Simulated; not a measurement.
# k/tetragonal_perovskite: the cell at several levels of theory, part 2 of 3

The system is k/tetragonal_perovskite built on the tetragonal perovskite A host prototype, a generated structure that needn't be the ground state.

Plane waves. Earlier steps stand in the parts before.

## (3) Relaxing with r2SCAN

Start: the result of step 2.

File input.yaml:

```yaml
crystal:
  lattice:
    - [3.8624857451, 0.0, 0.0]
    - [0.0, 7.7501377504, 0.0]
    - [0.0, 0.0, 4.3628665697]
  atoms:
    - { symbol: Ba, position: [0.5, 0.0, 0.3987951074] }
    - { symbol: Ti, position: [0.0, 0.7429520484, 0.883143843] }
    - { symbol: O, position: [0.5, 0.7435674667, 0.9667965372] }
    - { symbol: O, position: [0.0, 0.0, 0.9343872306] }
    - { symbol: O, position: [0.0, 0.731686206, 0.4752153725] }
    - { symbol: Ca, position: [0.5, 0.5, 0.3075228105] }
    - { symbol: Ti, position: [0.0, 0.2570479516, 0.883143843] }
    - { symbol: O, position: [0.5, 0.2564325333, 0.9667965372] }
    - { symbol: O, position: [0.0, 0.5, 0.9889893663] }
    - { symbol: O, position: [0.0, 0.268313794, 0.4752153725] }
kpoints:
  mp_grid: { grid: [6, 4, 6] }
hamiltonian:
  xc: r2scan
scf:
  occupations: { method: fermi_dirac, width: 0.02 }
relax:
  f_tol: 0.005
  cell: {}
output:
  write_density: true
  write_potential: true
  elf: true
  volumetric_format: npy
```

Launch:

```bash
> dft run input.yaml --threads 2 --pin off --max-ram 20275MiB --backend cpu --events-out ev --progress --plain --runs-dir out
```

What it wrote:

```text
Engine: dft, x86_64-unknown-linux-gnu
Pseudopotentials: kind: paw
Pseudopotential: Ba, paw, valence charge 10, recommended cutoff 500 eV (meta_gga), Ba.paw
Pseudopotential: Ti, paw, valence charge 12, recommended cutoff 500 eV (meta_gga), Ti.paw
Pseudopotential: O, paw, valence charge 6, recommended cutoff 500 eV (meta_gga), O.paw
Pseudopotential: Ca, paw, valence charge 10, recommended cutoff 500 eV (meta_gga), Ca.paw
Functional definition: r2SCAN
  parameter k0 = 0.174
  parameter k1 = 0.065
  parameter a1 = 4.9479
  exchange = r2scan_x(k0 = k0, k1 = k1, a1 = a1)
  correlation = r2scan_c
Crystal: 10 atoms, lattice volume = 130.602 Å³
Basis set: ecut = 500 eV, 3317 PW (Γ), exchange–correlation on 120×240×128 points (64 copies of the dense FFT grid, shifted against one another)
Bands: 50, of which v1, the nominal top of the filled ones, is band 40 counted from 1 (39 counted from 0)
Symmetry: 4 space group operations
Space group: Pmm2 (ITA 25), of the structure as read, at distance tolerance 5.1e-5 Å
k-points: 48 of 144 (time reversal used)
Non-local potential: Ba, projectors of the file, l = 0: 3, l = 1: 2, l = 2: 2, l = 3: 2
Non-local potential: Ti, projectors of the file, l = 0: 3, l = 1: 2, l = 2: 3, l = 3: 1
Non-local potential: O, projectors of the file, l = 0: 2, l = 1: 2, l = 2: 1
Non-local potential: Ca, projectors of the file, l = 0: 3, l = 1: 2, l = 2: 2
PAW form: soft (Blöchl's): semilocal exchange-correlation on the pseudo side does not see the compensation charge
PAW frozen core: Ba, regenerated for the run's functional (the file was generated under x = pbe(κ = 0.804, μ = 0.2195149727645171), c = pbe(β = 0.06672455060314922))
PAW frozen core: Ti, regenerated for the run's functional (the file was generated under x = pbe(κ = 0.804, μ = 0.2195149727645171), c = pbe(β = 0.06672455060314922))
PAW frozen core: O, regenerated for the run's functional (the file was generated under x = pbe(κ = 0.804, μ = 0.2195149727645171), c = pbe(β = 0.06672455060314922))
PAW frozen core: Ca, regenerated for the run's functional (the file was generated under x = pbe(κ = 0.804, μ = 0.2195149727645171), c = pbe(β = 0.06672455060314922))
PAW one-centre angular grid: Ba, 302 points (default); XC on 160 Gauss nodes
PAW one-centre angular grid: Ti, 590 points (default); XC on 160 Gauss nodes
PAW one-centre angular grid: O, 302 points (default); XC on 160 Gauss nodes
PAW one-centre angular grid: Ca, 302 points (default); XC on 160 Gauss nodes
Initial density: superposition of atomic densities (neutral atoms: chi_scale 0, normalization atom), corrected by the library's trained network
Initial wavefunctions: pseudopotential atomic-orbital guess
Functional: x = r2scan, c = r2scan; τ floored in thin density (d = 2e-4 eV/Å³)
SCF iter   1: F=—  HF=-16224.544874 eV  |F-HF|=—  |Δ(HF+E_count)|=         —  Δρ=2.00e-2  dr2=6.58e-1  dr2_τ=4.88e-1  ethr=1.77e-3  ⟨swp⟩=8.5  Hψ=11117  notcnv=0  defer=3
preconditioner: auto → Resta (q_TF=auto, 2.514 Å⁻¹)  ε∞=4.5  [insulator: Δε(μ)=2.980 eV  Ē_g=13.735 eV  σ=0.020 eV  W_gap=1.00  n_scr=38 (ndim 8)  ℏωp=25.6 eV  f_vac=0.013  D(μ)=0.00/eV (n_scr^D=0)  ε∞_Penn≈4.5]
SCF iter   2: F=—  HF=-16224.724134 eV  |F-HF|=—  |Δ(HF+E_count)|=   1.79e-1  Δρ=1.06e-2  dr2=8.93e-2  dr2_τ=3.57e-2  ethr=8.23e-4  ⟨swp⟩=3.3  Hψ=5172  notcnv=0  defer=171
SCF iter   3: F=—  HF=-16224.711548 eV  |F-HF|=—  |Δ(HF+E_count)|=   1.26e-2  Δρ=3.44e-3  dr2=1.05e-2  dr2_τ=8.20e-4  ethr=1.12e-4  ⟨swp⟩=2.6  Hψ=3579  notcnv=0  defer=171
SCF iter   4: F=—  HF=-16224.710368 eV  |F-HF|=—  |Δ(HF+E_count)|=   1.18e-3  Δρ=1.38e-3  dr2=1.73e-3  dr2_τ=3.22e-4  ethr=1.31e-5  ⟨swp⟩=2.0  Hψ=4026  notcnv=0  defer=171
SCF iter   5: F=—  HF=-16224.710155 eV  |F-HF|=—  |Δ(HF+E_count)|=   2.13e-4  Δρ=3.79e-4  dr2=1.38e-4  dr2_τ=2.35e-5  ethr=2.17e-6  ⟨swp⟩=2.0  Hψ=3401  notcnv=0  defer=171
SCF iter   6: F=—  HF=-16224.710154 eV  |F-HF|=—  |Δ(HF+E_count)|=   7.88e-7  Δρ=1.24e-4  dr2=1.66e-5  dr2_τ=2.61e-6  ethr=1.72e-7  ⟨swp⟩=2.0  Hψ=3445  notcnv=0  defer=171
SCF iter   7: F=—  HF=-16224.710157 eV  |F-HF|=—  |Δ(HF+E_count)|=   2.82e-6  Δρ=3.94e-5  dr2=1.90e-6  dr2_τ=1.26e-7  ethr=2.07e-8  ⟨swp⟩=2.0  Hψ=3381  notcnv=0  defer=171
SCF iter   8: F=—  HF=-16224.710158 eV  |F-HF|=—  |Δ(HF+E_count)|=   5.88e-7  Δρ=1.51e-5  dr2=2.79e-7  dr2_τ=3.38e-8  ethr=2.38e-9  ⟨swp⟩=2.0  Hψ=3665  notcnv=0  defer=171
SCF iter   9: F=-16224.710158 eV  HF=-16224.710158 eV  |F-HF|=3.92e-8  |Δ(HF+E_count)|=   2.08e-8  Δρ=6.21e-6  dr2=5.61e-8  dr2_τ=3.76e-9  ethr=1.25e-10  ⟨swp⟩=8.2  Hψ=15074  notcnv=0
SCF 1 converged in 9 iterations: F = -16224.710158 eV  dr2 = 5.61e-8
relax step   1: F+E_penalty+E_count = -16224.71015771 eV  Δ(F+E_penalty+E_count) = +0.000e0 eV  max|allowed force component| = 1.631e-1 eV/Å  Δτ_max = 0.0000 Å  P = -3.446 GPa  Ω = 130.602 Å³  (9 SCF iters, dr2 threshold 1.00e-7 eV, accepted)
[... from here on, the SCF cycles and remarks between the steps are left out ...]
relax step   2: F+E_penalty+E_count = -16224.74031165 eV  Δ(F+E_penalty+E_count) = -3.015e-2 eV  max|allowed force component| = 4.976e-1 eV/Å  Δτ_max = 0.0499 Å  P = +0.524 GPa  Ω = 126.030 Å³  energy of the carried Pulay correction = +2.087e-3 eV  (7 SCF iters, dr2 threshold 1.00e-6 eV, accepted)
relax step   3: F+E_penalty+E_count = -16224.75400304 eV  Δ(F+E_penalty+E_count) = -1.369e-2 eV  max|allowed force component| = 1.953e-1 eV/Å  Δτ_max = 0.0423 Å  P = +0.294 GPa  Ω = 126.600 Å³  energy of the carried Pulay correction = +1.823e-3 eV  (7 SCF iters, dr2 threshold 1.00e-6 eV, accepted)
relax step   4: F+E_penalty+E_count = -16224.75783481 eV  Δ(F+E_penalty+E_count) = -3.832e-3 eV  max|allowed force component| = 1.802e-1 eV/Å  Δτ_max = 0.0085 Å  P = +0.253 GPa  Ω = 126.521 Å³  energy of the carried Pulay correction = +1.859e-3 eV  (5 SCF iters, dr2 threshold 1.00e-6 eV, accepted)
relax step   5: F+E_penalty+E_count = -16224.77387745 eV  Δ(F+E_penalty+E_count) = -1.604e-2 eV  max|allowed force component| = 1.662e-1 eV/Å  Δτ_max = 0.0444 Å  P = +0.264 GPa  Ω = 125.384 Å³  energy of the carried Pulay correction = +2.388e-3 eV  (7 SCF iters, dr2 threshold 1.00e-6 eV, accepted)
relax step   6: F+E_penalty+E_count = -16224.78269938 eV  Δ(F+E_penalty+E_count) = -8.822e-3 eV  max|allowed force component| = 9.332e-2 eV/Å  Δτ_max = 0.0377 Å  P = -0.022 GPa  Ω = 124.441 Å³  energy of the carried Pulay correction = +2.830e-3 eV  (7 SCF iters, dr2 threshold 1.00e-6 eV, accepted)
relax step   7: F+E_penalty+E_count = -16224.78530673 eV  Δ(F+E_penalty+E_count) = -2.607e-3 eV  max|allowed force component| = 3.225e-2 eV/Å  Δτ_max = 0.0188 Å  P = -0.067 GPa  Ω = 123.901 Å³  energy of the carried Pulay correction = +3.084e-3 eV  (7 SCF iters, dr2 threshold 5.44e-7 eV, accepted)
relax step   8: F+E_penalty+E_count = -16224.78531342 eV  Δ(F+E_penalty+E_count) = -6.683e-6 eV  max|allowed force component| = 4.985e-2 eV/Å  Δτ_max = 0.0065 Å  P = +0.229 GPa  Ω = 123.724 Å³  energy of the carried Pulay correction = +3.168e-3 eV  (7 SCF iters, dr2 threshold 9.72e-8 eV, rejected (line search))
relax step   9: F+E_penalty+E_count = -16224.78546784 eV  Δ(F+E_penalty+E_count) = -1.611e-4 eV  max|allowed force component| = 1.392e-2 eV/Å  Δτ_max = 0.0032 Å  P = -0.027 GPa  Ω = 123.900 Å³  energy of the carried Pulay correction = +3.085e-3 eV  (10 SCF iters, accepted)
relax step  10: F+E_penalty+E_count = -16224.78537924 eV  Δ(F+E_penalty+E_count) = +8.861e-5 eV  max|allowed force component| = 5.370e-2 eV/Å  Δτ_max = 0.0034 Å  P = -0.013 GPa  Ω = 123.921 Å³  energy of the carried Pulay correction = +3.075e-3 eV  (7 SCF iters, dr2 threshold 1.21e-8 eV, rejected (line search))
relax step  11: F+E_penalty+E_count = -16224.78550683 eV  Δ(F+E_penalty+E_count) = -3.898e-5 eV  max|allowed force component| = 4.227e-3 eV/Å  Δτ_max = 0.0017 Å  P = +0.008 GPa  Ω = 123.882 Å³  energy of the carried Pulay correction = +3.094e-3 eV  (9 SCF iters, accepted)
relax step  12: F+E_penalty+E_count = -16224.78192282 eV  Δ(F+E_penalty+E_count) = +3.584e-3 eV  max|allowed force component| = 3.925e-3 eV/Å  Δτ_max = 0.0000 Å  P = +0.020 GPa  Ω = 123.882 Å³  stress off target by 2.79e-2 GPa  SCF on the basis re-selected at this cell (its energy is not comparable with the rows above)  (7 SCF iters)
basis re-selected at this cell: Δ(F+E_penalty+E_count) = +3.584e-3 eV, ΔP = +0.013 GPa vs the last step (what re-selecting the basis moved, of the pressure what is left beyond the Pulay correction that the steps carried, after the strain that the cell walked since its last selection, with what the two solves' SCF thresholds leave and, on support functions, any second-order correction that the steps lacked; it is no measure of the basis error at this ecutwfc). The dense FFT grid was sized anew with the basis: this SCF ran on 30×60×30 points, the steps before it on 30×60×32, so part of this shift can come from that change (see relax.cell in the input reference). This SCF's stress stands 2.79e-2 GPa from its target on what of the cell is left free (relax.cell.stress_tol is 5.00e-2 GPa) and its largest allowed force component is 3.92e-3 eV/Å (relax.f_tol is 5.00e-3 eV/Å): within both
SCF converged after 7 iterations
Free energy (F): -16224.781923 eV
Harris-Foulkes:  -16224.781923 eV  (|F-HF|=5.46e-12)
Internal energy: -16224.781923 eV  (E = F + TS)
E sigma→0 (E₀):  -16224.781923 eV
Fermi energy:    10.501336 eV
--- Per-component energies (eV) ---
  E_band       = -508.018894
  E_kinetic    = 2057.980559
  E_local      = -4725.599116  (includes V_loc(G=0)·N_el)
  E_nonlocal   = 406.269297
  E_hartree    = 1799.253614
  E_xc         = -929.372395
  E_vxc        = -1254.332659  (∫ρ·V_xc dr)
  E_paw        = -9183.212010  (= ΣΔE_a)
  E_vpaw       = -669.378831  (= ΣTr[D̂ρ^β])
  E_aug_tail   = 0.006489  (compensation charges beyond the density's cutoff)
  E_vtau       = 78.528106  (kinetic-family band-sum trace: ∫τ·v_τ [+ j·A + Jᵃ·Aᵃ] dr)
  E_ewald      = -5649.259551
  E_core_change = -0.848809  (= ΣΔE_core)
  E_smearing   = -0.000000  (= −TS)
  E_closure    = 0.000000  (closes the sum)
  Σ components = -16224.781923   (vs F -16224.781923, Δ=0.00e0)
--- Forces (eV/Å), atoms counted from 1 ---
  atom   1  Ba     0.00000000     0.00000000    -0.00388627
  atom   2  Ti     0.00000000    -0.00233011     0.00287092
  atom   3  O      0.00000000     0.00074835    -0.00089884
  atom   4  O      0.00000000     0.00000000     0.00103496
  atom   5  O      0.00000000     0.00207514    -0.00016691
  atom   6  Ca     0.00000000     0.00000000    -0.00001494
  atom   7  Ti     0.00000000     0.00233011     0.00287092
  atom   8  O      0.00000000    -0.00074835    -0.00089884
  atom   9  O      0.00000000     0.00000000    -0.00035949
  atom  10  O      0.00000000    -0.00207514    -0.00016691
  max |Σ_I F_I| component: 3.85e-4 eV/Å
--- Stress (GPa, compression-positive) ---
        0.021257       0.000000       0.000000
        0.000000       0.011686       0.000000
        0.000000       0.000000       0.027935
  P = ⅓ Tr σ = 0.0203 GPa (0.203 kbar)
--- Band table (eV; the first three rows and the last of 48) ---
  k-point 0: bands = ["-49.2756", "-49.2739", "-30.9332", "-24.5624", "-24.5548", "-24.5282", "-24.4484", "-24.4478", "-24.4445", "-16.2696", "-11.2564", "-11.1909", "-11.0161", "-8.9125", "-8.5929", "-8.1230", "-8.0545", "-8.0247", "-7.6883", "-1.0602", "-0.9369", "-0.9230", "4.9723", "6.1393", "6.2694", "6.4237", "6.5595", "6.7084", "6.7120", "7.2190", "7.2551", "7.4500", "7.6031", "7.6507", "7.7867", "7.8921", "8.0883", "8.3905", "8.6566", "8.6777", "11.7151", "12.5161", "12.5551", "12.5557", "13.4168", "13.4766", "14.2401", "14.2424", "14.4075", "14.8838"]
[... 3 lines left out ...]
--- Relaxed structure (11 steps of the walk, 9 accepted, 1 SCFs on fresh bases) ---
  F+E_penalty+E_count = -16224.78192282 eV   max|allowed force component| = 3.925e-3 eV/Å   (the final SCF, on the basis selected at the relaxed cell)
  cell:  # Å, volume = 123.8818 Å³
    - [3.8876883224713947, 0.0, 0.0]
    - [0.0, 7.772134403544515, 0.0]
    - [0.0, 0.0, 4.099922352122212]
  atoms:
    - { symbol: Ba, position: [0.5000000000000001, 1.958523951914745e-20, 0.41645709923897195] }
    - { symbol: Ti, position: [1.7627154452543928e-36, 0.742265758916141, 0.8961728720304233] }
    - { symbol: O, position: [0.5000000000000001, 0.7403043891001801, 0.9539259962447809] }
    - { symbol: O, position: [-1.353687551880445e-36, 1.958523951914745e-20, 0.9349894181900416] }
    - { symbol: O, position: [-2.628491152895915e-35, 0.7338163056843705, 0.45657611538087534] }
    - { symbol: Ca, position: [0.5000000000000001, 0.5, 0.33783417693017226] }
    - { symbol: Ti, position: [-4.470090549015284e-36, 0.2577342410838591, 0.8961728720304233] }
    - { symbol: O, position: [0.5000000000000001, 0.25969561089981974, 0.9539259962447809] }
    - { symbol: O, position: [-1.353687551880445e-36, 0.5, 0.9773753585286553] }
    - { symbol: O, position: [-2.550581077967544e-35, 0.26618369431562966, 0.45657611538087534] }
```

It took 5.1 min on 2 threads of AMD EPYC 7R13 (Zen 3), shared host; peak memory 0.89 GiB.

The path of the relaxation:

| step | energy change (meV/atom) | largest force (eV/Å) | pressure (GPa) | volume (Å³/atom) |
| --- | --- | --- | --- | --- |
| 1 | 0.0 | 0.1631 | -3.45 | 13.060 |
| 2 | -3.0 | 0.4976 | 0.52 | 12.603 |
| 3 | -4.4 | 0.1953 | 0.29 | 12.660 |
| 4 | -4.8 | 0.1802 | 0.25 | 12.652 |
| 5 | -6.4 | 0.1662 | 0.26 | 12.538 |
| 6 | -7.3 | 0.0933 | -0.02 | 12.444 |
| 7 | -7.5 | 0.0322 | -0.07 | 12.390 |
| 8* | -7.5 | 0.0498 | 0.23 | 12.372 |
| 9 | -7.5 | 0.0139 | -0.03 | 12.390 |
| 10* | -7.5 | 0.0537 | -0.01 | 12.392 |
| 11 | -7.5 | 0.0042 | 0.01 | 12.388 |
| 12 | -7.2 | 0.0039 | 0.02 | 12.388 |

A star marks a trial step that the optimiser took back.

Step 12 solves the same cell on a plane-wave basis chosen anew, so the energy can jump there without a move.

The table lists every geometry solved, with passes on a fresh basis, whose energies don't compare exactly with the rows above.

|  | before | after | change |
| --- | --- | --- | --- |
| a (Å) | 3.862 | 3.888 | +0.65 % |
| b (Å) | 7.750 | 7.772 | +0.28 % |
| c (Å) | 4.363 | 4.100 | -6.03 % |
| volume (Å³/atom) | 13.060 | 12.388 | -5.15 % |
| shortest distance (Å) | 1.782 | 1.804 | +1.21 % |
| space group | Pmm2 | Pmm2 | same |

Density in a lattice plane of the grid's cell (edges 7.77 and 4.10 Å, at 0.500 of the third edge), which holds Ba and O and Ca.

Values in e/Å³, 6 rows by 12 columns:
```
0.06 0.08 0.58 3.08 0.93 0.09 0.03 0.09 0.93 3.08 0.58 0.08
0.72 0.36 0.12 0.15 0.10 0.05 0.05 0.05 0.10 0.15 0.12 0.36
0.74 1.32 0.22 0.04 0.04 0.59 2.15 0.59 0.04 0.04 0.22 1.32
0.72 1.34 0.22 0.05 0.08 2.32 6.72 2.32 0.08 0.05 0.22 1.34
0.73 0.38 0.24 0.58 0.31 0.52 1.80 0.52 0.31 0.58 0.24 0.38
0.05 0.09 1.05 6.66 1.92 0.14 0.05 0.14 1.92 6.66 1.05 0.09
```
Columns run along the first of these edges and rows up along the second, over one cell in 12 and 6 even steps from the bottom left corner. Atoms in the plane (fractional): Ba at (0.00, 0.42), O at (0.74, 0.95), Ca at (0.50, 0.34), O at (0.26, 0.95).

ELF in the same plane.

Ten even steps from ' ' (0.01) to '@' (0.87):
```
    ..++@@%%++##@@##--      --##@@##++%%@@++..  
..    ::**@@@@@@%%**::      ::**%%@@@@@@**::    
%%##==  ..==****==::          ::==****==..  ==##
@@@@@@**..            --==--            ..**@@@@
..==@@@@==        ..##@@@@@@##..        ==@@@@==
  ..%%@@++        ++@@@@@@@@@@++        ++@@%%..
==##@@%%::        ==@@@@%%@@@@==        ::%%@@##
@@@@%%::..==****::..**@@@@@@**..::****==..::%%@@
++--....**@@@@@@%%--  ::==::  --%%@@@@@@**....--
      ++@@%%++##@@##::      ::##@@##++%%@@++    
```
Columns run along the first of these edges and rows up along the second, over one cell in 24 and 10 even steps from the bottom left corner. Atoms in the plane (fractional): Ba at (0.00, 0.42), O at (0.74, 0.95), Ca at (0.50, 0.34), O at (0.26, 0.95).

Both are smooth fields of the valence electrons: close to the nuclei they are not physical.

Outside the cores ELF peaks at 0.84 in the shell around O, 0.7 Å from O; 0.83 beside O, off the lines to its neighbours, 0.6 Å from O.

(Part 2 of 3 ends here.)
